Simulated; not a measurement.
# H4NSeSi+: an energy map over bond length Si2–Se3 and dihedral N1–Si2–Se3–H7

A grid of calculations on H4NSeSi, SMILES N[SiH+][SeH], charge +1, to see where the energy is lowest and how it rises around there.

Program: an electronic-structure code. Level of theory: RHF/def2-TZVP. These are calculated values, not measurements.

## (1) Where the work starts

SMILES `N[SiH+][SeH]`, 7 atoms, charge 1, spin multiplicity 1.

Atoms are counted from 1 here; the program's logs count them from 0.

Bond lengths: N1–Si2 1.674 Å, N1–H4 1.026 Å, N1–H5 1.028 Å, Si2–Se3 2.204 Å, Si2–H6 1.485 Å, Se3–H7 1.492 Å. Angles: Si2–N1–H4 125.8°, Si2–N1–H5 121.6°, H4–N1–H5 112.6°, N1–Si2–Se3 124.9°, N1–Si2–H6 116.0°, Se3–Si2–H6 119.1°, Si2–Se3–H7 91.7°.

As a file:

```
N    -1.14068    0.20354   -0.12151
Si    0.48511    0.56548    0.04832
Se    2.09721   -0.92705    0.22503
H    -1.54412   -0.73920   -0.16364
H    -1.85268    0.94180   -0.19580
H     0.83054    2.00915    0.07953
H     1.12462   -2.05371    0.12806
```

This geometry comes from a loose relaxation at PBE in a small basis, which is not shown.

## (2) Geometry optimisation

input.yaml reads:

```yaml
crystal:
  periodic: [false, false, false]
  atoms:
    - { symbol: "N", position_ang: [-1.140675, 0.203537, -0.12151] }
    - { symbol: Si, position_ang: [0.485108, 0.565484, 0.048319] }
    - { symbol: Se, position_ang: [2.097207, -0.927051, 0.225027] }
    - { symbol: H, position_ang: [-1.544125, -0.739204, -0.163639] }
    - { symbol: H, position_ang: [-1.852679, 0.941801, -0.195797] }
    - { symbol: H, position_ang: [0.830541, 2.009149, 0.079531] }
    - { symbol: H, position_ang: [1.124622, -2.053715, 0.128058] }
total_charge: 1
basis:
  gaussian: { orbitals: def2-TZVP }
hamiltonian:
  xc: hf
output:
  forces: true
relax:
  f_tol: 0.003
  max_steps: 120
```

Started as:

```bash
$ dft run input.yaml --threads 1 --pin off --max-ram 2560MiB --backend cpu --events-out ev --progress --plain --runs-dir out
```

Log, shortened:

```text
Warning: RAYON_NUM_THREADS=1 ignored (pool sized by the plan → 1); use --threads N
[...]
Functional definition: HF
[...]
1155 factors; their error is unknown
[...]
mean field -74705.78825693 eV, -2745.3870810402 hartree, gradient 2.0e-5 eV, S^2 0.000000; 0 other end points of the search recorded, 0 dependent functions left out
[...]
reference -74705.78825693 eV, -2745.3870810402 hartree; 29, 29 occupied and 111, 111 virtual orbitals, 1155 factors
relax step   1: F+E_penalty+E_count = -74705.78825693 eV  Δ(F+E_penalty+E_count) = +0.000e0 eV  max|allowed force component| = 1.212e0 eV/Å  Δτ_max = 0.0000 Å  (34 SCF iters, accepted)
[...]
relax step   6: F+E_penalty+E_count = -74705.89323155 eV  Δ(F+E_penalty+E_count) = -5.031e-5 eV  max|allowed force component| = 2.378e-2 eV/Å  Δτ_max = 0.0042 Å  (31 SCF iters, accepted)
[...]
relax step   7: F+E_penalty+E_count = -74705.89324600 eV  Δ(F+E_penalty+E_count) = -1.444e-5 eV  max|allowed force component| = 1.818e-3 eV/Å  Δτ_max = 0.0022 Å  (31 SCF iters, accepted)
1155 factors; their error is unknown
[...]
mean field -74705.89324600 eV, -2745.3909393172 hartree, gradient 1.3e-5 eV, S^2 0.000000; 1 other end points of the search recorded, 0 dependent functions left out
[...]
reference -74705.89324600 eV, -2745.3909393172 hartree; 29, 29 occupied and 111, 111 virtual orbitals, 1155 factors
Total energy: -74705.89324600 eV, -2745.3909393172 hartree
Atom 0 at    -1.127296     0.213588    -0.119866 Å, force    -0.000342    -0.000103    -0.000033 eV/Å
Atom 1 at     0.457674     0.564580     0.046259 Å, force    -0.000638     0.001818    -0.000007 eV/Å
Atom 2 at     2.052141    -0.916666     0.220195 Å, force     0.001079    -0.001244     0.000130 eV/Å
Atom 3 at    -1.516001    -0.704586    -0.157397 Å, force     0.000425     0.000427    -0.000057 eV/Å
Atom 4 at    -1.824243     0.926154    -0.196251 Å, force    -0.000206    -0.000252     0.000064 eV/Å
Atom 5 at     0.812430     1.973141     0.078525 Å, force    -0.000247    -0.000832    -0.000101 eV/Å
Atom 6 at     1.145293    -2.056209     0.128524 Å, force    -0.000070     0.000186     0.000003 eV/Å
Dipole moment:    -0.918539     0.409322    -0.098567 e Å
```

It took 28 s on 1 thread of Arm Neoverse V1, shared host; peak memory 0.29 GiB.

Step by step:

| step | energy from step 1 (eV) | largest force component (eV/Å) |
| --- | --- | --- |
| 1 | 0.0000 | 1.2119 |
| 2 | -0.0920 | 0.8035 |
| 3 | -0.1023 | 0.2275 |
| 4 | -0.1049 | 0.0625 |
| 5 | -0.1049 | 0.0520 |
| 6 | -0.1050 | 0.0238 |
| 7 | -0.1050 | 0.0018 |

Distances of close pairs at the start and the end, largest changes first:

| bond | before (Å) | after (Å) | change (Å) |
| --- | --- | --- | --- |
| N1–Si2 | 1.674 | 1.632 | -0.042 |
| Se3–H7 | 1.492 | 1.459 | -0.032 |
| Si2–H6 | 1.485 | 1.453 | -0.032 |
| N1–H5 | 1.028 | 1.000 | -0.029 |
| N1–H4 | 1.026 | 0.998 | -0.029 |
| Si2–Se3 | 2.204 | 2.183 | -0.021 |

## (3) The grid

- bond length Si2–Se3: 15 values from 1.790 to 3.275 Å
- dihedral N1–Si2–Se3–H7: 15 values from −180 to 156 °, periodic

Nothing else is relaxed (all other coordinates rigid). Energies count from the relaxed molecule at the same level. Points are written as (first, second).

Of the runs on the grid, 3 are shown in the steps below; the others differ only in the two coordinates.

## (4) Point (2.214 Å, −180°)

input.yaml reads:

```yaml
crystal:
  periodic: [false, false, false]
  atoms:
    - { symbol: "N", position_ang: [-1.127296, 0.213588, -0.119866] }
    - { symbol: Si, position_ang: [0.457674, 0.56458, 0.046259] }
    - { symbol: Se, position_ang: [2.074584, -0.937515, 0.222643] }
    - { symbol: H, position_ang: [-1.516001, -0.704586, -0.157397] }
    - { symbol: H, position_ang: [-1.824243, 0.926154, -0.196251] }
    - { symbol: H, position_ang: [0.81243, 1.973141, 0.078525] }
    - { symbol: H, position_ang: [3.132679, 0.061532, 0.330704] }
total_charge: 1
basis:
  gaussian: { orbitals: def2-TZVP }
hamiltonian:
  xc: hf
output:
  forces: true
```

Started as:

```bash
$ dft run input.yaml --threads 1 --pin off --max-ram 2560MiB --backend cpu --events-out ev --progress --plain --runs-dir out
```

Log, shortened:

```text
Warning: RAYON_NUM_THREADS=1 ignored (pool sized by the plan → 1); use --threads N
[...]
[... 1 set-up line as earlier in the session ...]
[...]
1155 factors; their error is unknown
[...]
mean field -74705.88509388 eV, -2745.3906397326 hartree, gradient 2.5e-5 eV, S^2 0.000000; 0 other end points of the search recorded, 0 dependent functions left out
[...]
reference -74705.88509388 eV, -2745.3906397326 hartree; 29, 29 occupied and 111, 111 virtual orbitals, 1155 factors
Total energy: -74705.88509388 eV, -2745.3906397326 hartree
Atom 0 at    -1.127296     0.213588    -0.119866 Å, force     0.144714    -0.133740     0.015815 eV/Å
Atom 1 at     0.457674     0.564580     0.046259 Å, force     0.571362    -0.031983     0.060546 eV/Å
Atom 2 at     2.074584    -0.937515     0.222643 Å, force    -0.478722     0.010043    -0.050606 eV/Å
Atom 3 at    -1.516001    -0.704586    -0.157397 Å, force    -0.010376    -0.035941    -0.001070 eV/Å
Atom 4 at    -1.824243     0.926154    -0.196251 Å, force     0.021143     0.014104     0.002266 eV/Å
Atom 5 at     0.812430     1.973141     0.078525 Å, force    -0.098071     0.049724    -0.010649 eV/Å
Atom 6 at     3.132679     0.061532     0.330704 Å, force    -0.150051     0.127793    -0.016302 eV/Å
Dipole moment:    -0.738785     0.651312    -0.080465 e Å
```

It took 3.5 s on 1 thread of Arm Neoverse V1, shared host; peak memory 0.28 GiB.

On the map this point reads 0.19 kcal/mol.

## (5) Grid point (2.427 Å, −84°)

input.yaml reads:

```yaml
crystal:
  periodic: [false, false, false]
  atoms:
    - { symbol: "N", position_ang: [-1.127296, 0.213588, -0.119866] }
    - { symbol: Si, position_ang: [0.457674, 0.56458, 0.046259] }
    - { symbol: Se, position_ang: [2.23014, -1.082025, 0.239613] }
    - { symbol: H, position_ang: [-1.516001, -0.704586, -0.157397] }
    - { symbol: H, position_ang: [-1.824243, 0.926154, -0.196251] }
    - { symbol: H, position_ang: [0.81243, 1.973141, 0.078525] }
    - { symbol: H, position_ang: [2.050993, -1.258697, 1.676982] }
total_charge: 1
basis:
  gaussian: { orbitals: def2-TZVP }
hamiltonian:
  xc: hf
output:
  forces: true
```

Started as:

```bash
$ dft run input.yaml --threads 1 --pin off --max-ram 2560MiB --backend cpu --events-out ev --progress --plain --runs-dir out
```

Log, shortened:

```text
Warning: RAYON_NUM_THREADS=1 ignored (pool sized by the plan → 1); use --threads N
[...]
[... 1 set-up line as earlier in the session ...]
[...]
1155 factors; their error is unknown
[...]
mean field -74705.31123069 eV, -2745.3695506493 hartree, gradient 1.8e-5 eV, S^2 0.000000; 0 other end points of the search recorded, 0 dependent functions left out
[...]
reference -74705.31123069 eV, -2745.3695506493 hartree; 29, 29 occupied and 111, 111 virtual orbitals, 1155 factors
Total energy: -74705.31123069 eV, -2745.3695506493 hartree
Atom 0 at    -1.127296     0.213588    -0.119866 Å, force     0.300120     0.078385     0.019522 eV/Å
Atom 1 at     0.457674     0.564580     0.046259 Å, force     1.564838    -1.555113     0.409340 eV/Å
Atom 2 at     2.230140    -1.082025     0.239613 Å, force    -1.596099     1.340134    -0.348666 eV/Å
Atom 3 at    -1.516001    -0.704586    -0.157397 Å, force     0.055498    -0.103654     0.000474 eV/Å
Atom 4 at    -1.824243     0.926154    -0.196251 Å, force    -0.035341     0.050272    -0.015973 eV/Å
Atom 5 at     0.812430     1.973141     0.078525 Å, force    -0.132661     0.085462    -0.077553 eV/Å
Atom 6 at     2.050993    -1.258697     1.676982 Å, force    -0.156356     0.104513     0.012856 eV/Å
Dipole moment:    -1.045181     0.673690     0.025629 e Å
```

It took 3.5 s on 1 thread of Arm Neoverse V1, shared host; peak memory 0.28 GiB.

On the map this point reads 13 kcal/mol.

## (6) Grid point (2.427 Å, 108°)

input.yaml, as its differences from that of step 5:

```diff
@@ -9,3 +9,3 @@
     - { symbol: H, position_ang: [0.81243, 1.973141, 0.078525] }
-    - { symbol: H, position_ang: [2.050993, -1.258697, 1.676982] }
+    - { symbol: H, position_ang: [2.754782, -0.826958, -1.097933] }
 total_charge: 1
```

Started as:

```bash
$ dft run input.yaml --threads 1 --pin off --max-ram 2560MiB --backend cpu --events-out ev --progress --plain --runs-dir out
```

Log, shortened:

```text
Warning: RAYON_NUM_THREADS=1 ignored (pool sized by the plan → 1); use --threads N
[...]
[... 1 set-up line as earlier in the session ...]
[...]
1155 factors; their error is unknown
[...]
mean field -74705.32912650 eV, -2745.3702083080 hartree, gradient 1.8e-5 eV, S^2 0.000000; 0 other end points of the search recorded, 0 dependent functions left out
[...]
reference -74705.32912650 eV, -2745.3702083080 hartree; 29, 29 occupied and 111, 111 virtual orbitals, 1155 factors
Total energy: -74705.32912650 eV, -2745.3702083080 hartree
Atom 0 at    -1.127296     0.213588    -0.119866 Å, force     0.305858     0.042416     0.095293 eV/Å
Atom 1 at     0.457674     0.564580     0.046259 Å, force     1.703993    -1.507820    -0.080544 eV/Å
Atom 2 at     2.230140    -1.082025     0.239613 Å, force    -1.782476     1.215412    -0.001269 eV/Å
Atom 3 at    -1.516001    -0.704586    -0.157397 Å, force     0.051454    -0.103304    -0.015112 eV/Å
Atom 4 at    -1.824243     0.926154    -0.196251 Å, force    -0.035206     0.051688     0.046953 eV/Å
Atom 5 at     0.812430     1.973141     0.078525 Å, force    -0.141984     0.089956    -0.025239 eV/Å
Atom 6 at     2.754782    -0.826958    -1.097933 Å, force    -0.101639     0.211651    -0.020082 eV/Å
Dipole moment:    -0.973501     0.714565    -0.237365 e Å
```

It took 3.3 s on 1 thread of Arm Neoverse V1, shared host; peak memory 0.27 GiB.

Energy on the map's scale: 13 kcal/mol.

## (7) Energy over the grid

120 points were computed, 105 more follow by symmetry. Energies in kcal/mol, from the relaxed molecule at the same level:

```
dihedral N1–Si2–Se3–H7 (°) ↓, bond length Si2–Se3 (Å) →  1.790  1.896  2.002  2.108  2.214  2.321  2.427  2.533  2.639  2.745  2.851  2.957  3.063  3.169  3.275
                                                    156     62     29     11      3      1      4     10     17     25     34     42     50     58     65     72
                                                    132     67     33     14      6      4      6     11     18     26     34     42     50     58     65     72
                                                    108     73     38     18      9      6      8     13     19     27     35     43     51     58     65     72
                                                     84     75     40     20     10      7      9     13     20     27     35     43     51     58     65     72
                                                     60     71     36     17      8      5      8     12     19     26     34     42     50     58     65     72
                                                     36     65     31     13      4      3      5     11     18     26     34     42     50     58     65     72
                                                     12     61     28     10      2      0      4      9     17     25     33     42     50     58     65     72
                                                    −12     61     28     10      2      0      4      9     17     25     33     42     50     58     65     72
                                                    −36     65     31     13      4      3      5     11     18     26     34     42     50     58     65     72
                                                    −60     71     36     17      8      5      8     12     19     26     34     42     50     58     65     72
                                                    −84     75     40     20     10      7      9     13     20     27     35     43     51     58     65     72
                                                   −108     73     38     18      9      6      8     13     19     27     35     43     51     58     65     72
                                                   −132     67     33     14      6      4      6     11     18     26     34     42     50     58     65     72
                                                   −156     62     29     11      3      1      4     10     17     25     34     42     50     58     65     72
                                                   −180     60     27      9      1      0      3      9     17     25     33     42     50     58     65     72
```

The largest force on an atom (eV/Å) at each point:

```tsv
dihedral N1–Si2–Se3–H7 (°) ↓, bond length Si2–Se3 (Å) →	1.790	1.896	2.002	2.108	2.214	2.321	2.427	2.533	2.639	2.745	2.851	2.957	3.063	3.169	3.275
156	17.6	10.2	5.2	1.9	0.5	1.7	2.5	3.0	3.2	3.3	3.3	3.3	3.2	3.2	3.1
132	17.9	10.5	5.5	2.2	0.5	1.6	2.4	2.9	3.1	3.3	3.3	3.3	3.2	3.2	3.1
108	18.3	10.9	5.9	2.5	0.5	1.5	2.3	2.8	3.1	3.2	3.3	3.2	3.2	3.2	3.1
84	18.4	10.9	5.9	2.5	0.4	1.4	2.2	2.8	3.0	3.2	3.3	3.3	3.2	3.2	3.1
60	18.0	10.6	5.6	2.3	0.3	1.5	2.3	2.8	3.1	3.3	3.3	3.3	3.2	3.2	3.1
36	17.6	10.2	5.2	1.9	0.4	1.7	2.5	3.0	3.2	3.3	3.4	3.3	3.3	3.2	3.1
12	17.3	9.9	5.0	1.7	0.5	1.9	2.7	3.1	3.3	3.4	3.4	3.4	3.3	3.2	3.2
−12	17.3	9.9	5.0	1.7	0.5	1.9	2.7	3.1	3.3	3.4	3.4	3.4	3.3	3.2	3.2
−36	17.6	10.2	5.2	1.9	0.4	1.7	2.5	3.0	3.2	3.3	3.4	3.3	3.3	3.2	3.1
−60	18.0	10.6	5.6	2.3	0.3	1.5	2.3	2.8	3.1	3.3	3.3	3.3	3.2	3.2	3.1
−84	18.4	10.9	5.9	2.5	0.4	1.4	2.2	2.8	3.0	3.2	3.3	3.3	3.2	3.2	3.1
−108	18.3	10.9	5.9	2.5	0.5	1.5	2.3	2.8	3.1	3.2	3.3	3.2	3.2	3.2	3.1
−132	17.9	10.5	5.5	2.2	0.5	1.6	2.4	2.9	3.1	3.3	3.3	3.3	3.2	3.2	3.1
−156	17.6	10.2	5.2	1.9	0.5	1.7	2.5	3.0	3.2	3.3	3.3	3.3	3.2	3.2	3.1
−180	17.5	10.1	5.1	1.8	0.6	1.8	2.6	3.0	3.3	3.4	3.4	3.3	3.3	3.2	3.1
```

Energy (kcal/mol) at eleven even steps along the easiest path on the interpolated surface, from (2.214 Å, −180°): 0, 1, 2, 4, 6, 7, 7, 5, 3, 1, 0.

## (8) What came out

```
                       quantity                                                                       value
                   lowest point                                             (2.214 Å, −180°), 0.19 kcal/mol
         highest computed point                               (1.790 Å, −84°), 74 kcal/mol above the lowest
largest force on an atom (eV/Å)  0.3 at (2.214 Å, −60°) to 18.4 at (1.790 Å, −84°); 0.6 at the lowest point
        time for the whole task                                            7.7 min on 1 thread, shared host
```

What this shows: The lowest computed point is at (2.214 Å, −180°), 0.19 kcal/mol from the relaxed molecule at the same level; the map holds 2 wells of about this depth. The grid is coarse, so the lowest point of the scanned range may lie between grid points; coordinates that were held can hide deeper minima. The grid shows no other well, apart from its symmetry copies. The highest computed point, (1.790 Å, −84°), lies 74 kcal/mol above the lowest. On the interpolated surface the easiest way out of the lowest well to the well at (2.214 Å, −12°) passes a barrier of about 7.2 kcal/mol. Round the minimum the two coordinates are nearly uncoupled.
